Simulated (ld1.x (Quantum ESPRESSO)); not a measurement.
**A TM potential for neodymium, from input to tests**

Aim: build the potential from the settings below, then test how well it stands in for the atom: other configurations, scattering, ghost states and the plane-wave cutoff that it needs.

Program: ld1.x (Quantum ESPRESSO) 7.5. Reference atom: PBEsol, scalar-relativistic, spherical and spin-unpolarised. All values are calculated.

## (1) The design

Typed settings, in words:

- element: neodymium (Nd, Z = 60)
- type: norm-conserving Troullier–Martins (Kleinman–Bylander form)
- frozen core: [Xe]
- valence charge: 6
- reference configuration: 4f4 5d0 6s2 6p0
- partial waves: 6s (bound): rc 3.50 bohr; 6p (bound, empty): rc 3.25 bohr; 5d (bound, empty): rc 3.35 bohr; 4f (bound): rc 1.50 bohr
- local potential: all-electron potential smoothed inside 2.65 bohr (lloc = -2)
- core correction: a·sin(br)/r model core inside 0.80 bohr

The nodes and maxima of the atom's own shells, from an earlier all-electron run, set the scale for the radii.

All-electron outer shells of the reference configuration (PBEsol, scalar-relativistic, ld1.x):

| shell | level (eV) | outermost node (bohr) | outermost maximum (bohr) |
| --- | --- | --- | --- |
| 5s | -40.49 | 0.72 | 1.32 |
| 5p | -22.10 | 0.77 | 1.50 |
| 6s | -3.52 | 1.77 | 3.78 |
| 5d | -1.93 | 0.88 | 2.24 |
| 4f | -1.79 | – | 0.67 |
| 6p | -1.22 | 2.14 | 5.04 |

## (2) Generating the potential

Contents of Nd.in:

```
 &input
   title='Nd', zed=60., rel=1, dft='PBESOL', iswitch=3,
   config='[Xe] 4f4 5d0 6s2 6p0',
   nld=4, rlderiv=3.80, eminld=-2.0, emaxld=5.0, deld=0.02
 /
 &inputp
   pseudotype=2, tm=.true., lloc=-2, rcloc=2.65,
   nlcc=.true., rcore=0.80,
   file_pseudopw='Nd.UPF', file_wfcaegen='ae.wfc', file_wfcncgen='nc.wfc', file_beta='beta', file_chi='chi'
 /
4
6S  1  0   2.00   0.00  3.50  3.50  0.0
6P  2  1   0.00   0.00  3.25  3.25  0.0
5D  3  2   0.00   0.00  3.35  3.35  0.0
4F  4  3   4.00   0.00  1.50  1.50  0.0
 &test
   configts(1)='4f4 5d0 6s2 6p0'
 /
```

The run is started by

```console
$ ld1.x < Nd.in > Nd.out
```

Output in Nd.out (without the banner and most projector matrices):

```text
     Program LD1 v.7.5
     --------------------------- All-electron run ----------------------------

     Nd
     scalar relativistic calculation

     atomic number is 60.00
     dft =PBESOL   lsd =0 sic =0 latt =0  beta=0.20 tr2=1.0E-14
     Exchange-correlation= PBESOL
                           (   1   4  10   8   0   0   0)
     mesh =1257 r(mesh) = 100.04854 a.u. xmin = -7.00 dx = 0.01250
     1 Ry =  13.60569312 eV, c = 137.03599908

     n l     nl                  e(Ry)          e(Ha)          e(eV)
     1 0     1S 1( 2.00)     -3188.7072     -1594.3536    -43384.5722
     2 0     2S 1( 2.00)      -515.7742      -257.8871     -7017.4660
     2 1     2P 1( 6.00)      -461.1226      -230.5613     -6273.8919
     3 0     3S 1( 2.00)      -111.8826       -55.9413     -1522.2398
     3 1     3P 1( 6.00)       -94.6497       -47.3249     -1287.7753
     4 0     4S 1( 2.00)       -22.2330       -11.1165      -302.4951
     4 1     4P 1( 6.00)       -16.5884        -8.2942      -225.6970
     3 2     3D 1(10.00)       -70.7331       -35.3665      -962.3723
     5 0     5S 1( 2.00)        -2.9759        -1.4879       -40.4886
     5 1     5P 1( 6.00)        -1.6241        -0.8120       -22.0968
     4 2     4D 1(10.00)        -8.5677        -4.2839      -116.5699
     4 3     4F 1( 4.00)        -0.1313        -0.0656        -1.7861
     5 2     5D 1( 0.00)        -0.1420        -0.0710        -1.9323
     6 0     6S 1( 2.00)        -0.2587        -0.1294        -3.5199
     6 1     6P 1( 0.00)        -0.0894        -0.0447        -1.2164

     final scf error:  3.2E-15 reached in  36 iterations

     Etot =  -19240.940559 Ry,   -9620.470279 Ha, -261786.332642 eV

     Ekin =   20478.088170 Ry,   10239.044085 Ha,  278618.583385 eV
     Encl =  -46739.732099 Ry,  -23369.866050 Ha, -635926.451591 eV
     Eh   =    7457.887159 Ry,    3728.943579 Ha,  101469.724029 eV
     Exc  =    -437.183789 Ry,    -218.591894 Ha,   -5948.188465 eV

     normalization and overlap integrals

     s(1S/1S) =  1.000000  <r> =   0.0236  <r2> =    0.0008  r(max) =   0.0151
     s(2S/2S) =  1.000000  <r> =   0.1010  <r2> =    0.0120  r(max) =   0.0857
     s(2P/2P) =  1.000000  <r> =   0.0888  <r2> =    0.0096  r(max) =   0.0693
     s(3S/3S) =  1.000000  <r> =   0.2664  <r2> =    0.0811  r(max) =   0.2449
     s(3P/3P) =  1.000000  <r> =   0.2646  <r2> =    0.0811  r(max) =   0.2389
     s(4S/4S) =  1.000000  <r> =   0.6074  <r2> =    0.4164  r(max) =   0.5659
     s(4P/4P) =  1.000000  <r> =   0.6433  <r2> =    0.4707  r(max) =   0.5875
     s(3D/3D) =  1.000000  <r> =   0.2418  <r2> =    0.0688  r(max) =   0.1956
     s(5S/5S) =  1.000000  <r> =   1.4723  <r2> =    2.4392  r(max) =   1.3240
     s(5P/5P) =  1.000000  <r> =   1.7290  <r2> =    3.4006  r(max) =   1.5003
     s(4D/4D) =  1.000000  <r> =   0.7073  <r2> =    0.5807  r(max) =   0.6176
     s(4F/4F) =  1.000001  <r> =   1.1288  <r2> =    1.8389  r(max) =   0.6657
     s(5D/5D) =  1.000000  <r> =   3.3084  <r2> =   13.6163  r(max) =   2.2382
     s(6S/6S) =  1.000000  <r> =   4.4142  <r2> =   22.0900  r(max) =   3.7835
     s(6P/6P) =  1.000000  <r> =   6.0693  <r2> =   42.3072  r(max) =   5.0438

     ------------------------ End of All-electron run ------------------------

     --------------------- Generating NC pseudopotential ---------------------

      Generating local potential from pseudized AE potential:
      Matching radius rcloc =   2.6500
      Enforcing V''(0)=0 (lloc=-2)

      Local pseudo, rcloc= 2.666 Estimated cut-off energy=     4.58 Ry

      Computing core charge for nlcc:

       r > 0.80 : true rho core
       r < 0.80 : rho core = a sin(br)/r    a=  48.59  b=   3.15

      Integrated core pseudo-charge :  25.31

      Wfc   6S  rcut= 3.510  Using Troullier-Martins method

      Wfc   6P  rcut= 3.257  Using Troullier-Martins method

      Wfc   5D  rcut= 3.339  Using Troullier-Martins method

      Wfc   4F  rcut= 1.500  Using Troullier-Martins method

     ------------------- End of pseudopotential generation -------------------

     [... the all-electron block is printed once more ...]


     Computing logarithmic derivative in   3.80732
     Computing logarithmic derivative in   3.80732
     Computing the partial wave expansion
     R is outside the sphere for l=    0 j= 0.00
     R is outside the sphere for l=    1 j= 0.00
     R is outside the sphere for l=    2 j= 0.00
     R is outside the sphere for l=    3 j= 0.00

     ---------------------- Testing the pseudopotential ----------------------

     Nd
     scalar relativistic calculation

     atomic number is 60.00   valence charge is  6.00
     dft =PBESOL   lsd =0 sic =0 latt =0  beta=0.20 tr2=1.0E-14
     mesh =1257 r(mesh) = 100.04854 xmin = -7.00 dx = 0.01250

     n l     nl             e AE (Ry)        e PS (Ry)    De AE-PS (Ry)
     4 3     4F   1( 4.00)       -0.13127       -0.13127       -0.00001
     3 2     5D   1( 0.00)       -0.14202       -0.14202       -0.00000
     1 0     6S   1( 2.00)       -0.25871       -0.25871        0.00000
     2 1     6P   1( 0.00)       -0.08940       -0.08940       -0.00000

     eps = 6.0E-15  iter =  8

     Etot =  -19240.940559 Ry,   -9620.470279 Ha, -261786.332642 eV
     Etotps =   -72.336414 Ry,     -36.168207 Ha,    -984.187047 eV

     Ekin =      79.890339 Ry,      39.945170 Ha,    1086.963441 eV
     Encl =     -38.006913 Ry,     -19.003456 Ha,    -517.110394 eV
     Ehrt =      17.893936 Ry,       8.946968 Ha,     243.459407 eV
     Ecxc =     -64.025033 Ry,     -32.012516 Ha,    -871.104949 eV
     (Ecc =     -53.779681 Ry,     -26.889841 Ha,    -731.709836 eV)
     Epseu=     -68.088744 Ry,     -34.044372 Ha,    -926.394552 eV

     ---------------------- End of pseudopotential test ----------------------
```

Wall time 2.8 s (1 thread of Neoverse-V1, shared host). This counts the later configuration tests of the new file too.

All-electron and pseudo partial waves u(r) = r·R(r), from the program's wave files:

```tsv
r (bohr)	6p AE	6p PS	4f AE	4f PS
0.175	-0.0693	0.0076	0.2005	0.0251
0.350	0.0432	0.0285	0.6546	0.2809
0.525	0.1055	0.0573	0.9063	0.7746
0.700	0.0335	0.0868	0.9499	1.0744
0.875	-0.0687	0.1104	0.8913	1.0269
1.050	-0.1446	0.1242	0.7984	0.8520
1.225	-0.1809	0.1279	0.7014	0.7092
1.400	-0.1822	0.1244	0.6111	0.6111
1.575	-0.1579	0.1178	0.5307	0.5307
1.750	-0.1167	0.1119	0.4607	0.4607
1.925	-0.0661	0.1094	0.4004	0.4004
2.100	-0.0112	0.1124	0.3487	0.3487
2.275	0.0444	0.1222	0.3047	0.3047
2.450	0.0983	0.1402	0.2671	0.2671
2.625	0.1491	0.1668	0.2351	0.2351
2.800	0.1962	0.2011	0.2078	0.2078
2.975	0.2391	0.2397	0.1845	0.1845
3.150	0.2777	0.2777	0.1645	0.1645
3.325	0.3122	0.3122	0.1473	0.1473
3.500	0.3425	0.3425	0.1324	0.1324
3.675	0.3688	0.3688	0.1195	0.1195
3.850	0.3911	0.3911	0.1082	0.1082
4.025	0.4097	0.4097	0.0982	0.0982
4.200	0.4247	0.4247	0.0893	0.0893
4.375	0.4364	0.4364	0.0814	0.0814
4.550	0.4450	0.4450	0.0743	0.0743
```

## (3) Transferability test

Contents of Nd.test.in:

```
 &input
   title='Nd', zed=60., rel=1, dft='PBESOL', iswitch=2,
   config='[Xe] 4f4 5d0 6s2 6p0'
 /
 &test
   file_pseudo='Nd.UPF', nconf=8,
   configts(1)='4f4 5d0 6s2 6p0',
   configts(2)='4f4 5d0 6s1 6p0',
   configts(3)='4f4 5d0 6s0 6p0',
   configts(4)='4f3 5d0 6s0 6p0',
   configts(5)='4f4 5d1 6s1 6p0',
   configts(6)='4f4 5d0.5 6s1.5 6p0',
   configts(7)='4f4 5d0 6s1 6p1',
   configts(8)='4f2 5d0 6s0 6p0'
 /
```

The run is started by

```console
$ ld1.x < Nd.test.in > Nd.test.out
```

Nd.test.out, the pseudopotential blocks, each with the warnings that came before it:

```text
     ---------------------- Testing the pseudopotential ----------------------

     Nd
     scalar relativistic calculation

     atomic number is 60.00   valence charge is  6.00
     dft =PBESOL   lsd =0 sic =0 latt =0  beta=0.20 tr2=1.0E-14
     mesh =1257 r(mesh) = 100.04854 xmin = -7.00 dx = 0.01250

     n l     nl             e AE (Ry)        e PS (Ry)    De AE-PS (Ry)
     4 3     4F   1( 4.00)       -0.13127       -0.13127       -0.00001
     3 2     5D   1( 0.00)       -0.14202       -0.14202       -0.00000
     1 0     6S   1( 2.00)       -0.25871       -0.25871        0.00000
     2 1     6P   1( 0.00)       -0.08940       -0.08940       -0.00000

     eps = 4.6E-15  iter =  6

     Etot =  -19240.940559 Ry,   -9620.470279 Ha, -261786.332642 eV
     Etotps =   -72.336414 Ry,     -36.168207 Ha,    -984.187052 eV

     Ekin =      79.890339 Ry,      39.945169 Ha,    1086.963433 eV
     Encl =     -38.006913 Ry,     -19.003457 Ha,    -517.110397 eV
     Ehrt =      17.893937 Ry,       8.946968 Ha,     243.459409 eV
     Ecxc =     -64.025033 Ry,     -32.012516 Ha,    -871.104950 eV
     (Ecc =     -53.779681 Ry,     -26.889841 Ha,    -731.709836 eV)
     Epseu=     -68.088743 Ry,     -34.044372 Ha,    -926.394548 eV

     ---------------------- End of pseudopotential test ----------------------

     ---------------------- Testing the pseudopotential ----------------------

     Nd
     [...]
     n l     nl             e AE (Ry)        e PS (Ry)    De AE-PS (Ry)
     4 3     4F   1( 4.00)       -0.56565       -0.53235       -0.03329  !
     3 2     5D   1( 0.00)       -0.53851       -0.52691       -0.01159  !
     1 0     6S   1( 1.00)       -0.60250       -0.59834       -0.00416
     2 1     6P   1( 0.00)       -0.38282       -0.38013       -0.00270

     eps = 4.0E-15  iter = 13

     Etot =  -19240.513031 Ry,   -9620.256516 Ha, -261780.515835 eV
     Etotps =   -71.910387 Ry,     -35.955193 Ha,    -978.390655 eV
     dEtot_ae =       0.427527 Ry
     dEtot_ps =       0.426027 Ry,   Delta E=       0.001500 Ry

     [...]
     ---------------------- End of pseudopotential test ----------------------

     Warning: n=1, l=0 expected 0 nodes, found 1
     ---------------------- Testing the pseudopotential ----------------------

     Nd
     [...]
     n l     nl             e AE (Ry)        e PS (Ry)    De AE-PS (Ry)
     4 3     4F   1( 4.00)       -1.07310       -1.07616        0.00306
     3 2     5D   1( 0.00)       -0.99284       -1.00286        0.01002  !
     1 0     6S   1( 0.00)       -0.97246       -1.07171        0.09926  !
     2 1     6P   1( 0.00)       -0.69662       -0.74562        0.04900  !

     eps = 1.5E-15  iter =  8

     Etot =  -19239.727324 Ry,   -9619.863662 Ha, -261769.825735 eV
     Etotps =   -71.117665 Ry,     -35.558832 Ha,    -967.605123 eV
     dEtot_ae =       1.213235 Ry
     dEtot_ps =       1.218749 Ry,   Delta E=      -0.005514 Ry

     [...]
     ---------------------- End of pseudopotential test ----------------------

     Warning: n=2, l=1 expected 0 nodes, found 1
     Warning: n=4, l=3 expected 0 nodes, found 1
     ---------------------- Testing the pseudopotential ----------------------

     Nd
     [...]
     n l     nl             e AE (Ry)        e PS (Ry)    De AE-PS (Ry)
     4 3     4F   1( 3.00)       -2.26620       -2.53124        0.26503  !
     3 2     5D   1( 0.00)       -1.76973       -1.86104        0.09130  !
     1 0     6S   1( 0.00)       -1.55530       -1.55530        0.00000
     2 1     6P   1( 0.00)       -1.19944       -1.19944        0.00000

     eps = 1.3E-18  iter =  7

     Etot =  -19238.074418 Ry,   -9619.037209 Ha, -261747.336810 eV
     Etotps =   -69.342731 Ry,     -34.671365 Ha,    -943.455912 eV
     dEtot_ae =       2.866141 Ry
     dEtot_ps =       2.993684 Ry,   Delta E=      -0.127543 Ry

     [...]
     ---------------------- End of pseudopotential test ----------------------

     BEWARE! Errors in PS-KS equations
     Warning: n=3, l=2 expected 0 nodes, found 1
     ---------------------- Testing the pseudopotential ----------------------

     Nd
     [...]
     n l     nl             e AE (Ry)        e PS (Ry)    De AE-PS (Ry)
     4 3     4F   1( 4.00)       -0.05203       -0.00004       -0.05199  !
     3 2     5D   1( 1.00)       -0.09459       -0.00010       -0.09449  !
     1 0     6S   1( 1.00)       -0.22818       -0.50132        0.27314  !
     2 1     6P   1( 0.00)       -0.07473       -0.07473        0.00000

     eps = 8.1E-15  iter = 76

     Etot =  -19240.814563 Ry,   -9620.407282 Ha, -261784.618381 eV
     Etotps =   -54.281253 Ry,     -27.140626 Ha,    -738.534068 eV
     dEtot_ae =       0.125996 Ry
     dEtot_ps =      18.055161 Ry,   Delta E=     -17.929165 Ry

     [...]
     ---------------------- End of pseudopotential test ----------------------

     ---------------------- Testing the pseudopotential ----------------------

     Nd
     [...]
     n l     nl             e AE (Ry)        e PS (Ry)    De AE-PS (Ry)
     4 3     4F   1( 4.00)       -0.08694       -0.08127       -0.00567  !
     3 2     5D   1( 0.50)       -0.11530       -0.11495       -0.00035
     1 0     6S   1( 1.50)       -0.24178       -0.24292        0.00113
     2 1     6P   1( 0.00)       -0.08086       -0.08163        0.00077

     eps = 7.7E-15  iter = 15

     Etot =  -19240.879667 Ry,   -9620.439834 Ha, -261785.504171 eV
     Etotps =   -72.275149 Ry,     -36.137574 Ha,    -983.353496 eV
     dEtot_ae =       0.060891 Ry
     dEtot_ps =       0.061265 Ry,   Delta E=      -0.000374 Ry

     [...]
     ---------------------- End of pseudopotential test ----------------------

     ---------------------- Testing the pseudopotential ----------------------

     Nd
     [...]
     n l     nl             e AE (Ry)        e PS (Ry)    De AE-PS (Ry)
     4 3     4F   1( 4.00)       -0.21861       -0.20645       -0.01216  !
     3 2     5D   1( 0.00)       -0.20897       -0.20646       -0.00251
     1 0     6S   1( 1.00)       -0.30684       -0.30611       -0.00072
     2 1     6P   1( 1.00)       -0.13074       -0.12993       -0.00081

     eps = 8.4E-15  iter = 13

     Etot =  -19240.767931 Ry,   -9620.383965 Ha, -261783.983914 eV
     Etotps =   -72.163685 Ry,     -36.081843 Ha,    -981.836955 eV
     dEtot_ae =       0.172628 Ry
     dEtot_ps =       0.172729 Ry,   Delta E=      -0.000101 Ry

     [...]
     ---------------------- End of pseudopotential test ----------------------

     ---------------------- Testing the pseudopotential ----------------------

     Nd
     [...]
     n l     nl             e AE (Ry)        e PS (Ry)    De AE-PS (Ry)
     4 3     4F   1( 2.00)       -3.66198       -4.23591        0.57393  !
     3 2     5D   1( 0.00)       -2.65800       -2.85853        0.20053  !
     1 0     6S   1( 0.00)       -2.21502       -2.21502        0.00000
     2 1     6P   1( 0.00)       -1.78549       -1.78549        0.00000

     eps = 8.3E-15  iter =  5

     Etot =  -19235.121848 Ry,   -9617.560924 Ha, -261707.165046 eV
     Etotps =   -65.973903 Ry,     -32.986951 Ha,    -897.620677 eV
     dEtot_ae =       5.818711 Ry
     dEtot_ps =       6.362511 Ry,   Delta E=      -0.543800 Ry

     [...]
     ---------------------- End of pseudopotential test ----------------------
```

1 test gave no usable energy difference (4f4 5d1 6s1 6p0).

Excitation and ionisation energies from 4f4 5d0 6s2 6p0, with the error of the potential. A star marks tests that logged a warning.

```tsv
valence configuration	charge	ΔE all-electron (eV)	error AE − PS (meV)
4f4 5d0 6s1 6p0	+1	5.817	+20
4f4 5d0 6s0 6p0 *	+2	16.507	-75
4f3 5d0 6s0 6p0 *	+3	38.996	-1735
4f4 5d0.5 6s1.5 6p0	0	0.828	-5.1
4f4 5d0 6s1 6p1	0	2.349	-1.4
4f2 5d0 6s0 6p0	+4	79.168	-7399
```

## (4) Logarithmic derivatives

Taken from the files of the generation run. The phase is arctan(r·u′/u) with u = r·R, unwrapped, with energies in Ry. A pole is an energy at which the radial function vanishes at the test radius. The pseudo phase is shifted by a multiple of π to meet the all-electron one at the reference energy. Levels narrower than the energy grid can be missing from the poles. The last column is the largest difference on the grid between −1 and +1 Ry.

| channel | radius (bohr) | reference (Ry) | poles AE | poles PS | window around the reference with phases within 0.05 rad (Ry) | largest difference near zero (rad) |
| --- | --- | --- | --- | --- | --- | --- |
| s | 3.81 | -0.26 | 0.92 | -0.11, 1.00, 4.35 | below -0.2 | 3.125 |
| p | 3.81 | -0.09 | -1.59, 1.72 | 0.37, 3.17 | -1.3 to 0.1 | 2.422 |
| d | 3.81 | -0.14 | 0.20, 3.24 | 0.20, 3.34 | below 1.3 | 0.007 |
| f | 3.81 | -0.13 | -0.11, 2.08 | -0.11, 2.38 | below 0.6 | 0.227 |

Phases (rad) along the scan:

```tsv
E (Ry)	s AE	s PS	p AE	p PS
-2.00	1.355	1.350	1.337	-1.772
-1.52	1.307	1.300	-1.690	-1.805
-1.04	1.210	1.201	-1.823	-1.856
-0.56	0.894	0.881	-1.936	-1.956
-0.08	-0.781	-3.727	-2.261	-2.261
0.40	-1.413	-4.527	-3.780	-4.857
0.88	-1.563	-4.688	-4.480	-6.902
1.36	-1.650	-4.778	-4.647	-7.542
1.84	-1.739	-4.875	-4.730	-7.703
2.32	-1.904	-5.099	-4.797	-7.779
2.80	-2.657	-6.846	-4.878	-7.826
3.28	-4.237	-7.642	-5.046	-7.861
3.76	-4.518	-7.777	-5.925	-7.892
4.24	-4.613	-7.842	-7.435	-7.923
4.72	-4.664	-7.892	-7.675	-7.961
```

## (5) Plane-wave convergence, by spherical Bessel functions

A separate test, outside the generator: the pseudo-atom's Hamiltonian at the reference potential is diagonalised in spherical Bessel functions j_l(qr) that vanish at 20 bohr, with q² up to the cutoff.

All-electron valence levels (Ry): 6s -0.2587, 6p -0.0894, 5d -0.1420, 4f -0.1313. The lowest levels of each channel (Ry) by cutoff; the last column sums, over occupied levels, occupation times the distance from the level at 400 Ry. A positive value at high cutoff is not a bound level.

```tsv
cutoff (Ry)	s #1	p #1	d #1	f #1	Σ f·Δε (mRy)
8	-0.2586	-0.0824	-0.1257	0.0912	890.4
18	-0.2587	-0.0889	-0.1420	0.0912	890.1
30	-0.2587	-0.0893	-0.1420	0.0912	890.1
50	-0.2587	-0.0893	-0.1420	0.0912	890.0
80	-0.2587	-0.0893	-0.1420	0.0911	889.6
120	-0.2587	-0.0893	-0.1420	-0.0870	177.2
160	-0.2587	-0.0893	-0.1420	-0.1302	4.5
180	-0.2587	-0.0893	-0.1420	-0.1309	1.4
230	-0.2587	-0.0893	-0.1420	-0.1311	0.8
300	-0.2587	-0.0893	-0.1420	-0.1313	0.0
400	-0.2587	-0.0893	-0.1420	-0.1313	0.0
```

The sum stays within 10 mRy from 160 Ry and within 1 mRy from 230 Ry. The sum leaves out empty levels, which can need more. Ghost test: no level below the all-electron spectrum of its channel (s, p, d, f tested).

## (6) What came out

| quantity | value |
| --- | --- |
| cutoffs for 10 and 1 mRy, occupied levels | 160 Ry and 230 Ry |
| bound ghosts | none below the valence levels; a pole at negative energy in s is suspect |
| largest test error (AE − PS) | -7399 meV, for 4f2 5d0 6s0 6p0 (1 test unsolved) |
| largest phase difference near zero energy, channels read | 3.125 rad |

In words: The worst unpolarised test, 4f2 5d0 6s0 6p0, is off by 7399 meV on 79.2 eV; by total energies transferability rates as poor. That test lies far up in energy; among those under 40 eV, nearer to bonding, the largest error is 1735 meV. Of the tests 1 gave no usable energy difference, which is a warning in itself. By its cutoff, 160 Ry for the looser tolerance, it is very hard. The slowest occupied level is 4f: taken alone it needs 180 Ry to come within 1 mRy, against 6 Ry or less for 6s. The ghost test, which looks below the valence levels, finds nothing, but the pseudo curve has an extra pole at negative energy (s at -0.11 Ry): a spurious bound state among the atom's levels is likely, and the file can't be cleared. Near zero energy the largest phase difference among the channels read is 3.12 rad, in the s channel. A step near π is an extra or missing state, not a misfit of shape. The pseudo curves have poles with no partner nearby in the atom's: s at -0.11 Ry, p at 0.37 Ry. At positive energy that is a spurious or a displaced resonance. All of this concerns the isolated atom, not yet a solid.
